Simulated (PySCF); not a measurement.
# C8H10CeO2 (Ce(COT)(OH)2): the cost of one run

Computed with PySCF 2.14.0. Level: BP86, Ce lcecp-2-SVP with ECP46, C def2-SVP, H def2-SVP, O def2-SVP; scalar-relativistic core potentials, no spin–orbit coupling.

2 further runs of the same task are left out: 2 for a known fault of the program. Runs told in other sessions of the task aren't counted.

## (1) The starting structure

21 atoms, charge 0, spin multiplicity 1.

Bond lengths: Ce1–C2 2.653 Å, Ce1–C3 2.637 Å, Ce1–C4 2.713 Å, Ce1–C5 2.726 Å, Ce1–C6 2.653 Å, Ce1–C7 2.637 Å, Ce1–C8 2.713 Å, Ce1–C9 2.726 Å, Ce1–O18 2.092 Å, Ce1–O20 2.092 Å, C2–C3 1.434 Å, C2–C9 1.423 Å, C2–H10 1.102 Å, C3–C4 1.426 Å, C3–H11 1.103 Å, C4–C5 1.421 Å, C4–H12 1.102 Å, C5–C6 1.423 Å and more. Angles: C2–Ce1–C3 31.5°, C2–Ce1–C4 58.9°, C2–Ce1–C5 79.5°, C2–Ce1–C6 89.2°, C2–Ce1–C7 81.1°, C2–Ce1–C8 58.7°, C2–Ce1–C9 30.7°, C2–Ce1–O18 104.5°, C2–Ce1–O20 137.5°, C3–Ce1–C4 30.9°, C3–Ce1–C5 58.7°, C3–Ce1–C6 81.1°, C3–Ce1–C7 89.9°, C3–Ce1–C8 80.1°, C3–Ce1–C9 58.9°, C3–Ce1–O18 129.4°, C3–Ce1–O20 110.2°, C4–Ce1–C5 30.3° and more.

Coordinates:

```
Ce    0.0000    0.0000   -0.5604
C     0.9406    1.6084    1.3275
C    -0.4805    1.8003    1.3048
C    -1.6075    0.9335    1.4153
C    -1.7946   -0.4749    1.4355
C    -0.9406   -1.6084    1.3275
C     0.4805   -1.8003    1.3048
C     1.6075   -0.9335    1.4153
C     1.7946    0.4749    1.4355
H     1.4966    2.5528    1.2066
H    -0.7640    2.8579    1.1745
H    -2.5617    1.4804    1.3404
H    -2.8597   -0.7519    1.3728
H    -1.4966   -2.5528    1.2066
H     0.7640   -2.8579    1.1745
H     2.5617   -1.4804    1.3404
H     2.8597    0.7519    1.3728
O     1.5076   -0.0412   -2.0110
H     1.9653   -0.0627   -2.8667
O    -1.5076    0.0412   -2.0110
H    -1.9653    0.0627   -2.8667
```

Formal oxidation states: Ce +4. Ligands: COT is cyclooctatetraene. The 4f shell is empty and lies in the core potential. An earlier session relaxed this geometry at BP86, Ce lcecp-2-SVP with ECP46, C def2-SVP, H def2-SVP, O def2-SVP (singlet, point group C2).

Its energy there is -499.747245 Eh.

## (2) Multiplicity 3 at the relaxed geometry

The input, run.py (the lines that set the calculation):

```python
mol = gto.M(atom='''
Ce     0.00000     0.00000    -0.56044
C      0.94065     1.60845     1.32751
C     -0.48049     1.80033     1.30482
C     -1.60751     0.93352     1.41530
C     -1.79464    -0.47489     1.43547
C     -0.94065    -1.60845     1.32751
C      0.48049    -1.80033     1.30482
C      1.60751    -0.93352     1.41530
C      1.79464     0.47489     1.43547
H      1.49659     2.55279     1.20659
H     -0.76398     2.85786     1.17447
H     -2.56170     1.48044     1.34044
H     -2.85974    -0.75187     1.37279
H     -1.49659    -2.55279     1.20659
H      0.76398    -2.85786     1.17447
H      2.56170    -1.48044     1.34044
H      2.85974     0.75187     1.37279
O      1.50758    -0.04118    -2.01097
H      1.96529    -0.06272    -2.86667
O     -1.50758     0.04118    -2.01097
H     -1.96529     0.06272    -2.86667''',
    basis={'Ce': 'lcecp-2-SVP', 'C': 'def2-SVP', 'H': 'def2-SVP', 'O': 'def2-SVP'},
    ecp={'Ce': 'lcecp-2-SVP'},
    charge=0, spin=2)
mf = dft.UKS(mol, xc='B88,P86')
mf.grids.atom_grid = (50, 194)  # f atoms: unpruned, at least (60, 302)
mf = mf.density_fit()  # fitting sets: Ce AutoAux, C def2-universal-JKFIT, H def2-universal-JKFIT, O def2-universal-JKFIT
mf.conv_tol = 1e-08; mf.max_cycle = 55
mf.kernel(dm0)  # dm0: free metal ions and neutral atoms
```

Started as:

```bash
$ OMP_NUM_THREADS=4 python run.py
```

**Question.** How long does this run take on 4 threads of Arm Neoverse V1, shared host?

About 28 s.
